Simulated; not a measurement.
# Hg3WN3: what a guessed cell relaxes into, part 3 of 3

Aim: relax a trial structure of Hg3WN3 and see where it ends.

DFT PBE, scalar-relativistic, plane waves, PAW.

## 5. The same system, input altered

The input, input.yaml:

```yaml
crystal:
  lattice:
    - [5.2654622973, 0.0, 0.0]
    - [0.0, 5.2654622973, 0.0]
    - [0.0, 0.0, 5.2654622973]
  atoms:
    - { symbol: Hg, position: [0.5, 0.0, 0.0] }
    - { symbol: Hg, position: [0.0, 0.5, 0.0] }
    - { symbol: Hg, position: [0.0, 0.0, 0.5] }
    - { symbol: W, position: [0.0, 0.0, 0.0] }
    - { symbol: "N", position: [0.0, 0.5, 0.5], spin: 1.57 }
    - { symbol: "N", position: [0.5, 0.0, 0.5], spin: 1.57 }
    - { symbol: "N", position: [0.5, 0.5, 0.0], spin: 1.57 }
basis:
  ecutwfc: 420
kpoints:
  mp_grid: { grid: [8, 8, 8] }
hamiltonian:
  xc: pbe
scf:
  occupations: { method: gaussian, width: 1.0 }
  max_iter: 80
output:
  forces: true
  eigenvalues: true
  stress: true
magnetization:
  spin_polarized: true
```

The run is started by

```bash
dft run input.yaml --threads 1 --pin off --max-ram 2048MiB --backend cpu --events-out ev --progress --plain --runs-dir out
```

Output, cut to the lines that bear on the results:

```text
Warning: RAYON_NUM_THREADS=1 ignored (pool sized by the plan → 1); use --threads N
band count auto-derived: 63 (N_el = 89.0; filled up to band 45; 57 by the electrons, moments and atoms)
[...]
Pseudopotentials: kind: paw
Pseudopotential: Hg, paw, valence charge 20, recommended cutoff 420 eV (normal), Hg.paw
Pseudopotential: W, paw, valence charge 14, recommended cutoff 420 eV (normal), W.paw
[...]
  atom   4  W     -0.00000000    -0.00000000     0.00000000
  atom   5  N      0.00000000     0.00000000     0.00000000
  atom   6  N      0.00000000    -0.00000000     0.00000000
  atom   7  N      0.00000000    -0.00000000    -0.00000000
[...]
--- Stress (GPa, compression-positive) ---
        0.459708       0.000000       0.000000
        0.000000       0.459708       0.000000
        0.000000      -0.000000       0.459708
  P = ⅓ Tr σ = 0.4597 GPa (4.597 kbar)
--- Band table (eV; the first three rows and the last of 70) ---
[...]
```

It took 56 s on 1 thread of Arm Neoverse V1, shared host; peak memory 0.71 GiB.

## 6. A look at that input

This run ends as converged. That alone doesn't make the input a sound one.

Look at the input: scf.occupations.width is 1.0. Occupations are smeared over electronvolts, wider than many features of the bands.

The way back: set scf.occupations.width to 0.1.

| run | ending | energy change | pressure (GPa) | gap (eV) | abs. moment (μB) | force (eV/Å) | cycles | time |
| --- | --- | --- | --- | --- | --- | --- | --- | --- |
| step 4 | converged | 0 | 0.0 | 0.00 | 5.08 | 0.00 | - | 1.8 min |
| altered | converged | +30.4 meV/atom (σ→0) | 0.5 | 0.00 | 4.04 | 0.00 | 14 | 56 s |

Changing the smearing moves the energy by +30.4 meV/atom (σ→0 values), and the pressure goes from 0.0 to 0.5 GPa and the absolute moment goes from 5.08 to 4.04 μB.

## 7. What came out

What follows sums up all 3 parts. Changes of volume or cell count from the first structure of part 1.

| quantity | value |
| --- | --- |
| symmetry at the end (tolerance 0.05 Å) | space group Pm-3m (No. 221) |
| conventional cell | a = 5.265 Å, b = 5.265 Å, c = 5.265 Å, α = 90.00°, β = 90.00°, γ = 90.00° |
| volume | 20.86 Å³/atom |
| energy over the elements (uncorrected; H, N, O, F and Cl as molecules) | +2.62 eV/atom |
| gap on the mesh | none (metal) |
| total moment | 4.39 μB/cell |

In words: The space group Pm-3m (No. 221) is kept, and the volume per atom grows by 9.8 % from the first guess. With a positive formation energy it can't be a ground state. No finished test with a distortion of lower symmetry is shown, so the end may be a saddle point. Spin-orbit coupling is left out for Hg, W. Other magnetic orders were not searched.
